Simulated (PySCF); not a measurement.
# CoH4S4: ligand-field states, part 2 of 3

PySCF 2.14.0. Atoms count from 0. The steps go on from the part before.

## Step 5: Ligand-field states: state-averaged CASSCF (angle to the S4 axis at 60°)

What the job is given:

```
{"job": {"kind": "lf", "basis": {"metal": "x2c-TZVPall", "ligand": "x2c-SVPall"}, "nevpt": true, "reuse": true}, "charge": 0, "metal": "Co", "open_shell": "d5"}
Co     0.000000     0.000000     0.000000
S      1.316601     1.316601     1.075000
H      0.536313     2.403075     1.200000
S     -1.316601    -1.316601     1.075000
H     -0.536313    -2.403075     1.200000
S     -1.316601     1.316601    -1.075000
H     -2.403075     0.536313    -1.200000
S      1.316601    -1.316601    -1.075000
H      2.403075    -0.536313    -1.200000
```

Level: state-averaged CASSCF of the metal d shell, SC-NEVPT2 on the averaged canonical orbitals, state-interaction spin-orbit coupling.

Output:

```text
basis functions 140, electrons 95, active (5e, 5o)
start from the orbitals of the previous structure
stage 1: DIIS on the effective Fock matrix, level shift 0.30
cycle   1  E = -2983.9554555092  dE = -2.984e+03  max|g| = 2.745e+00
cycle   2  E = -2986.6334850745  dE = -2.678e+00  max|g| = 5.453e-01
cycle   3  E = -2986.8534920921  dE = -2.200e-01  max|g| = 9.975e-01
cycle   4  E = -2987.0792121687  dE = -2.257e-01  max|g| = 4.682e-01
cycle   5  E = -2987.4377535505  dE = -3.585e-01  max|g| = 3.228e-01
cycle   6  E = -2987.5413164330  dE = -1.036e-01  max|g| = 2.039e-01
cycle   7  E = -2987.5877542995  dE = -4.644e-02  max|g| = 1.349e-01
cycle   8  E = -2987.6322651410  dE = -4.451e-02  max|g| = 8.087e-02
cycle   9  E = -2987.6446203761  dE = -1.236e-02  max|g| = 1.031e-01
cycle  10  E = -2987.6511131257  dE = -6.493e-03  max|g| = 1.041e-01
...
cycle  56  E = -2987.7824223618  dE = -6.108e-06  max|g| = 3.617e-03
cycle  57  E = -2987.7824315426  dE = -9.181e-06  max|g| = 1.790e-03
cycle  58  E = -2987.7824397697  dE = -8.227e-06  max|g| = 5.769e-04
cycle  59  E = -2987.7824423060  dE = -2.536e-06  max|g| = 2.917e-04
cycle  60  E = -2987.7824439757  dE = -1.670e-06  max|g| = 2.737e-04
cycle  61  E = -2987.7824441990  dE = -2.233e-07  max|g| = 8.237e-05
cycle  62  E = -2987.7824442870  dE = -8.794e-08  max|g| = 6.530e-05
cycle  63  E = -2987.7824443125  dE = -2.553e-08  max|g| = 4.121e-05
cycle  64  E = -2987.7824443242  dE = -1.172e-08  max|g| = 1.803e-05
cycle  65  E = -2987.7824443288  dE = -4.586e-09  max|g| = 1.189e-05
cycle  66  E = -2987.7824443302  dE = -1.457e-09  max|g| = 5.494e-06
converged average energy = -2987.7824443302

 mult deg   label        CASSCF/cm-1   NEVPT2/cm-1
   2   2   2E                  0.0           0.0
   2   2   2E             -59468.4        6777.2
   2   1   2B             -54279.8       14286.9
   2   1   2B             -71137.7       22193.8
   4   1   4A             -78504.9       23054.2
   2   1   2A             -68535.9       24871.7
   4   2   4E             -68286.2       25240.4
   2   1   2B             -67202.5       32125.9
   2   2   2E             -53258.2       32298.1
   2   1   2A             -70954.5       35472.2
   2   1   2A             -64647.1       36227.0
   2   1   2A             -60132.1       36564.6
   4   1   4B             -79693.1       36589.4
   4   1   4A             -75215.5       36878.9
   6   1   6A             -95586.0       37834.9
   2   1   2B             -66033.4       39060.2
   2   2   2E             -67616.5       39752.9
   4   2   4E             -74951.4       40209.2
   4   2   4E             -82364.2       40606.1
   2   1   2B             -61735.6       40639.4
   2   2   2E             -56183.0       40808.3
   4   1   4B             -75424.1       42921.4
   4   1   4A             -74605.2       43134.9
   2   2   2E             -66296.1       44336.4
   2   1   2A             -65991.7       45361.7
   2   1   2B             -59497.2       46465.9
   2   2   2E             -65168.5       46647.3
   2   2   2E             -71849.9       47599.1
   2   2   2E             -62080.0       47929.2
   2   1   2A             -58531.6       50474.3
   4   1   4B             -72323.8       51673.3
   2   1   2B             -68319.5       51786.6
   4   1   4B             -66027.2       52429.8
   2   1   2B             -64533.5       53382.8
   4   1   4A             -64844.5       54642.3
   2   1   2B             -60400.9       55017.8
   2   1   2A             -64228.7       55582.1
   2   1   2B             -56660.1       56438.1
   2   1   2B             -47187.7       56765.2
   4   2   4E             -63961.7       58008.3
   2   1   2A             -49090.2       59129.4
   2   1   2A             -44262.3       59195.4
   2   1   2A             -51487.5       60658.9
   4   1   4B             -46955.3       60864.6
   4   1   4A             -67162.2       60912.3
   4   2   4E             -58319.5       61786.4
   2   1   2B             -15298.5       62183.6
   2   1   2B             -45143.1       62601.5
   2   1   2B             -52423.7       63029.7
   2   1   2A             -56049.3       63521.7
   2   1   2A              -9350.5       64417.3
   2   2   2E             -47983.6       64842.4
   2   1   2A             -34826.5       64934.6
   2   2   2E             -50248.0       65711.1
   2   1   2B             -33496.9       66513.0
   2   2   2E             -51548.0       66535.7
   2   1   2B             -30202.8       69387.8
   2   1   2A             -53831.1       69406.2
   2   1   2B              -9200.8       70172.9
   2   1   2B             -22399.9       70933.3

spin-orbit levels / cm-1
      0.00  x2  2E 1.00
     84.43  x2  2E 1.00
   6607.60  x2  2E 1.00
   7018.55  x2  2E 1.00
  14322.77  x2  2B 1.00
  22229.08  x2  2B 1.00
  23076.67  x2  4A 0.99
  23078.67  x2  4A 1.00
  24910.86  x2  2A 1.00
  25231.87  x2  4E 1.00
  25267.30  x2  4E 1.00
  25299.27  x2  4E 1.00
  25329.22  x2  4E 1.00
  32108.93  x2  2B 0.82 2E 0.18
  32309.43  x2  2E 1.00
  32398.75  x2  2E 0.82 2B 0.18
  35480.80  x2  2A 0.99
  36183.54  x2  2A 0.88 4A 0.06 2A 0.05
  36612.25  x2  4B 0.95 2A 0.04
  36616.88  x2  2A 0.89 4B 0.05 2A 0.04
  36619.04  x2  4B 0.99
  36862.58  x2  4A 0.96 6A 0.03
  36922.75  x2  4A 0.86 2A 0.08 6A 0.05
  37794.61  x2  6A 0.97
  37860.27  x2  6A 0.94 4A 0.03
  37894.49  x2  6A 0.93 4A 0.05
  38948.56  x2  2B 0.86 2E 0.10
  39717.08  x2  2E 0.74 2B 0.10 2B 0.09
  39851.98  x2  2E 0.94 4E 0.04
  40194.59  x2  4E 0.62 2B 0.21 2E 0.09
```

It took 19 s on 1 thread of Arm Neoverse V1, shared host; peak memory 0.33 GiB.

Warnings kept with the result: an active orbital is not mainly the metal shell.

An active orbital is only 48 % metal, under the run's own bar for a metal shell, so levels, ζ, ground spin and magnetism of this run may not be those of the metal's shell and are not read here.

## Step 6: Ligand-field states: state-averaged CASSCF (angle to the S4 axis at 65°)

What the job is given:

```
{"job": {"kind": "lf", "basis": {"metal": "x2c-TZVPall", "ligand": "x2c-SVPall"}, "nevpt": true, "reuse": true}, "charge": 0, "metal": "Co", "open_shell": "d5"}
Co     0.000000     0.000000     0.000000
S      1.377841     1.377841     0.908629
H      0.604674     2.471436     1.014284
S     -1.377841    -1.377841     0.908629
H     -0.604674    -2.471436     1.014284
S     -1.377841     1.377841    -0.908629
H     -2.471436     0.604674    -1.014284
S      1.377841    -1.377841    -0.908629
H      2.471436    -0.604674    -1.014284
```

Method: state-averaged CASSCF of the metal d shell, SC-NEVPT2 on the averaged canonical orbitals, state-interaction spin-orbit coupling.

Output:

```text
basis functions 140, electrons 95, active (5e, 5o)
start from the orbitals of the previous structure
stage 1: DIIS on the effective Fock matrix, level shift 0.30
cycle   1  E = -2986.2207655055  dE = -2.986e+03  max|g| = 1.293e+00
cycle   2  E = -2986.9878011084  dE = -7.670e-01  max|g| = 4.741e-01
cycle   3  E = -2986.9119023638  dE =  7.590e-02  max|g| = 1.241e+00
cycle   4  E = -2987.4783059586  dE = -5.664e-01  max|g| = 1.731e-01
cycle   5  E = -2987.5728980397  dE = -9.459e-02  max|g| = 1.299e-01
cycle   6  E = -2987.5790856607  dE = -6.188e-03  max|g| = 2.220e-01
cycle   7  E = -2987.3984345494  dE =  1.807e-01  max|g| = 4.698e-01
cycle   8  E = -2987.0118389029  dE =  3.866e-01  max|g| = 7.271e-01
cycle   9  E = -2986.5354144581  dE =  4.764e-01  max|g| = 9.869e-01
cycle  10  E = -2986.2098773905  dE =  3.255e-01  max|g| = 1.138e+00
...
cycle  32  E = -2987.7740224465  dE = -3.402e-05  max|g| = 1.192e-03
cycle  33  E = -2987.7740326071  dE = -1.016e-05  max|g| = 5.818e-04
cycle  34  E = -2987.7740365815  dE = -3.974e-06  max|g| = 3.549e-04
cycle  35  E = -2987.7740380458  dE = -1.464e-06  max|g| = 2.422e-04
cycle  36  E = -2987.7740385596  dE = -5.138e-07  max|g| = 1.124e-04
cycle  37  E = -2987.7740387572  dE = -1.976e-07  max|g| = 8.628e-05
cycle  38  E = -2987.7740388190  dE = -6.179e-08  max|g| = 4.440e-05
cycle  39  E = -2987.7740388305  dE = -1.148e-08  max|g| = 3.566e-05
cycle  40  E = -2987.7740388315  dE = -1.022e-09  max|g| = 4.810e-05
cycle  41  E = -2987.7740388332  dE = -1.695e-09  max|g| = 1.097e-05
cycle  42  E = -2987.7740388337  dE = -4.920e-10  max|g| = 5.371e-06
converged average energy = -2987.7740388337

 mult deg   label        CASSCF/cm-1   NEVPT2/cm-1
   2   2   2E                  0.0           0.0
   4   1   4A             -82722.4        9665.7
   2   2   2E             -62991.2       12731.6
   2   1   2A             -73117.3       22709.3
   2   1   2B             -75688.7       24209.4
   2   1   2B             -71399.6       29635.6
   4   2   4E             -69312.4       31105.1
   4   1   4B             -84728.4       31113.6
   2   1   2A             -75974.1       34225.3
   2   1   2B             -56047.3       34257.3
   2   1   2A             -70275.0       36650.1
   2   1   2B             -64933.2       38447.5
   4   2   4E             -88516.0       40831.9
   2   2   2E             -72914.4       41664.5
   6   1   6A             -97532.0       42243.0
   2   1   2A             -64152.2       42810.0
   2   2   2E             -56832.6       43220.7
   4   1   4A             -78026.5       43626.8
   2   2   2E             -68491.2       43886.5
   2   1   2B             -69893.5       43970.6
   2   1   2A             -67341.3       45488.9
   2   2   2E             -64737.4       45528.5
   4   2   4E             -76380.0       46420.0
   2   2   2E             -55559.8       46464.4
   2   2   2E             -77538.9       48480.2
   2   1   2B             -74068.4       49211.6
   2   2   2E             -69988.6       50697.5
   4   1   4B             -77835.3       53477.7
   2   1   2B             -58240.9       55033.8
   2   1   2B             -68443.6       55472.7
   4   1   4B             -74133.9       56814.3
   4   1   4B             -67577.0       57779.4
   4   1   4A             -76398.8       58098.8
   2   1   2A             -59958.0       58214.1
   2   1   2B             -59397.4       58425.3
   4   1   4A             -66378.4       60440.9
   2   1   2B             -62450.9       62636.4
   2   1   2B             -49106.7       62801.2
   2   1   2A             -66301.2       64246.3
   4   1   4A             -69056.5       65493.9
   2   1   2B             -13455.2       65730.2
   4   1   4B             -44903.7       66574.3
   4   2   4E             -64561.9       66596.6
   2   1   2B             -54272.0       66713.5
   2   1   2A              -7711.3       66773.6
   2   1   2A             -45500.6       66941.4
   2   1   2A             -53645.1       67066.7
   4   2   4E             -57887.8       67213.3
   2   1   2A             -35222.7       68424.8
   2   1   2B             -46622.0       68463.2
   2   1   2A             -58315.7       69346.2
   2   1   2A             -51456.6       70097.1
   2   2   2E             -54205.4       71446.1
   2   1   2B             -34716.8       73002.4
   2   2   2E             -51769.8       73543.1
   2   1   2B             -28744.3       74451.4
   2   1   2A             -56001.6       74806.6
   2   2   2E             -47835.5       75758.6
   2   1   2B             -28360.2       75856.8
   2   1   2A             -41693.0       76351.6

spin-orbit levels / cm-1
      0.00  x2  2E 1.00
     96.96  x2  2E 1.00
   9685.60  x2  4A 0.99
   9701.34  x2  4A 1.00
  12540.80  x2  2E 1.00
  13037.59  x2  2E 0.99
  22757.10  x2  2A 1.00
  24254.69  x2  2B 1.00
  29673.79  x2  2B 1.00
  31053.97  x2  4E 0.98
  31120.15  x2  4E 0.90 4B 0.09
  31146.44  x2  4B 0.82 4E 0.18
  31160.42  x2  4B 0.89 4E 0.11
  31176.65  x2  4E 0.82 4B 0.18
  31214.37  x2  4E 1.00
  34248.03  x2  2A 0.99
  34315.44  x2  2B 0.99
  36649.80  x2  2A 0.99
  38436.00  x2  2B 0.97
  40791.00  x2  4E 0.99
  40851.49  x2  4E 0.99
  40901.32  x2  4E 0.98
  40979.64  x2  4E 0.96
  41599.26  x2  2E 0.97
  41784.14  x2  2E 0.98
  42269.20  x2  6A 0.97
  42273.28  x2  6A 0.97
  42281.55  x2  6A 0.97
  42839.86  x2  2A 0.95
  43177.69  x2  2E 0.92 4A 0.04
```

Wall time 14 s (1 thread of Arm Neoverse V1, shared host); peak memory 0.33 GiB.

Warnings kept with the result: an active orbital is not mainly the metal shell.

An active orbital is only 47 % metal, under the run's own bar for a metal shell, so levels, ζ, ground spin and magnetism of this run may not be those of the metal's shell and are not read here.

## Step 7: Ligand-field states: state-averaged CASSCF (angle to the S4 axis at 72°)

What the job is given:

```
{"job": {"kind": "lf", "basis": {"metal": "x2c-TZVPall", "ligand": "x2c-SVPall"}, "nevpt": true, "reuse": true}, "charge": 0, "metal": "Co", "open_shell": "d5"}
Co     0.000000     0.000000     0.000000
S      1.445872     1.445872     0.664387
H      0.680615     2.547377     0.741641
S     -1.445872    -1.445872     0.664387
H     -0.680615    -2.547377     0.741641
S     -1.445872     1.445872    -0.664387
H     -2.547377     0.680615    -0.741641
S      1.445872    -1.445872    -0.664387
H      2.547377    -0.680615    -0.741641
```

With the program's defaults for keys left out, this is: state-averaged CASSCF of the metal d shell, SC-NEVPT2 on the averaged canonical orbitals, state-interaction spin-orbit coupling.

Output:

```text
basis functions 140, electrons 95, active (5e, 5o)
start from the orbitals of the previous structure
stage 1: DIIS on the effective Fock matrix, level shift 0.30
cycle   1  E = -2985.1224888842  dE = -2.985e+03  max|g| = 1.570e+00
cycle   2  E = -2986.8984884984  dE = -1.776e+00  max|g| = 5.385e-01
cycle   3  E = -2987.0790665540  dE = -1.806e-01  max|g| = 9.711e-01
cycle   4  E = -2987.1773533934  dE = -9.829e-02  max|g| = 5.303e-01
cycle   5  E = -2987.2591980074  dE = -8.184e-02  max|g| = 5.219e-01
cycle   6  E = -2987.4141635871  dE = -1.550e-01  max|g| = 3.307e-01
cycle   7  E = -2987.5259895401  dE = -1.118e-01  max|g| = 1.150e-01
cycle   8  E = -2987.5527061852  dE = -2.672e-02  max|g| = 2.784e-02
cycle   9  E = -2987.5555334245  dE = -2.827e-03  max|g| = 2.972e-02
cycle  10  E = -2987.5579895655  dE = -2.456e-03  max|g| = 1.699e-02
...
cycle  44  E = -2987.7533764199  dE = -1.874e-05  max|g| = 9.684e-04
cycle  45  E = -2987.7533844857  dE = -8.066e-06  max|g| = 4.032e-04
cycle  46  E = -2987.7533874225  dE = -2.937e-06  max|g| = 3.368e-04
cycle  47  E = -2987.7533882760  dE = -8.534e-07  max|g| = 1.763e-04
cycle  48  E = -2987.7533885308  dE = -2.549e-07  max|g| = 9.324e-05
cycle  49  E = -2987.7533886009  dE = -7.013e-08  max|g| = 1.130e-04
cycle  50  E = -2987.7533886425  dE = -4.152e-08  max|g| = 1.891e-04
cycle  51  E = -2987.7533886776  dE = -3.516e-08  max|g| = 3.713e-05
cycle  52  E = -2987.7533886887  dE = -1.108e-08  max|g| = 1.895e-05
cycle  53  E = -2987.7533886933  dE = -4.566e-09  max|g| = 2.843e-05
cycle  54  E = -2987.7533886952  dE = -1.917e-09  max|g| = 9.238e-06
converged average energy = -2987.7533886952

 mult deg   label        CASSCF/cm-1   NEVPT2/cm-1
   2   2   2E                  0.0           0.0
   4   1   4A             -91341.4       63912.6
   2   1   2B             -83789.4       79694.6
   2   1   2A             -81667.6       83008.0
   4   1   4B             -94023.3       89126.9
   2   2   2E             -73717.2       89169.8
   2   1   2A             -78543.9       91784.6
   2   1   2B             -76931.5       92264.2
   2   1   2B             -80231.0       92329.8
   2   1   2B             -59410.5       93305.8
   2   1   2A             -85001.7       93654.6
   4   2   4E             -72464.7       99485.3
   2   2   2E             -69870.6      101301.6
   4   2   4E             -99314.3      102267.8
   2   2   2E             -68212.4      102524.3
   2   1   2A             -74520.7      104392.3
   2   2   2E             -83098.6      105982.1
   6   1   6A            -102288.7      108615.1
   2   2   2E             -87847.3      110510.1
   4   2   4E             -80087.2      112391.2
   2   1   2B             -71356.1      114181.2
   2   2   2E             -60240.1      114313.0
   2   2   2E             -79855.0      115047.7
   4   1   4A             -83888.9      115741.8
   2   1   2B             -85736.6      116713.2
   2   1   2B             -74879.4      117577.2
   4   1   4B             -82734.9      121356.2
   2   2   2E             -60893.5      123289.9
   4   1   4B             -78816.1      124021.8
   2   2   2E             -51685.8      125037.6
   4   1   4A             -80912.1      125060.2
   2   1   2A             -70307.5      126393.0
   2   1   2B             -65224.7      126394.8
   2   1   2A             -72659.8      126538.6
   4   1   4B             -72005.0      126585.9
   4   1   4A             -70935.6      127595.7
   2   1   2A             -63943.0      127947.7
   2   1   2A              -7930.2      128979.3
   2   1   2B             -57479.6      129206.9
   2   1   2B             -12459.0      129651.7
   2   2   2E             -59401.7      130157.6
   2   1   2B             -60426.0      131676.9
   4   1   4A             -73711.7      132130.4
   2   1   2A             -52242.0      132346.1
   2   1   2A             -64558.2      133104.2
   2   1   2B             -67452.5      133174.8
   4   2   4E             -68915.0      134152.5
   2   1   2A             -58659.1      134526.7
   2   1   2B             -52144.2      135120.3
   4   1   4B             -43502.2      135311.2
   2   1   2A             -35876.5      136342.9
   2   1   2A             -32631.4      136771.5
   2   1   2B             -39747.6      136940.1
   2   1   2B             -51044.7      136966.0
   2   1   2A             -57786.6      137876.0
   4   2   4E             -57545.3      138181.9
   2   2   2E             -56868.7      140732.3
   2   1   2B             -29067.9      141736.0
   2   1   2B             -28745.0      142176.7
   2   1   2A             -20320.2      142185.1

spin-orbit levels / cm-1
      0.00  x2  2E 1.00
    125.87  x2  2E 1.00
  63962.36  x2  4A 1.00
  63967.18  x2  4A 1.00
  79725.79  x2  2B 1.00
  83064.79  x2  2A 1.00
  89025.87  x2  2E 0.55 4B 0.44
  89138.04  x2  4B 0.79 2E 0.21
  89292.31  x2  4B 0.55 2E 0.44
  89322.67  x2  2E 0.78 4B 0.21
  91834.40  x2  2A 0.99
  92319.69  x2  2B 0.95 2B 0.04
  92382.71  x2  2B 0.95 2B 0.04
  93342.71  x2  2B 0.99
  93696.05  x2  2A 0.99
  99461.33  x2  4E 0.99
  99513.69  x2  4E 1.00
  99565.20  x2  4E 1.00
  99618.43  x2  4E 1.00
 101317.11  x2  2E 0.99
 101362.59  x2  2E 0.97
 102209.57  x2  4E 0.99
 102283.46  x2  4E 0.93 2E 0.06
 102379.55  x2  4E 0.99
 102433.51  x2  2E 0.91 4E 0.06
 102479.17  x2  4E 0.99
 102776.44  x2  2E 0.98
 104472.57  x2  2A 0.99
 105980.22  x2  2E 1.00
 106111.49  x2  2E 1.00
```

Wall time 17 s (1 thread of Arm Neoverse V1, shared host); peak memory 0.33 GiB.

Warnings kept with the result: an active orbital is not mainly the metal shell.

An active orbital is only 49 % metal, under the run's own bar for a metal shell, so levels, ζ, ground spin and magnetism of this run may not be those of the metal's shell and are not read here.

(Continued in part 3 of 3.)
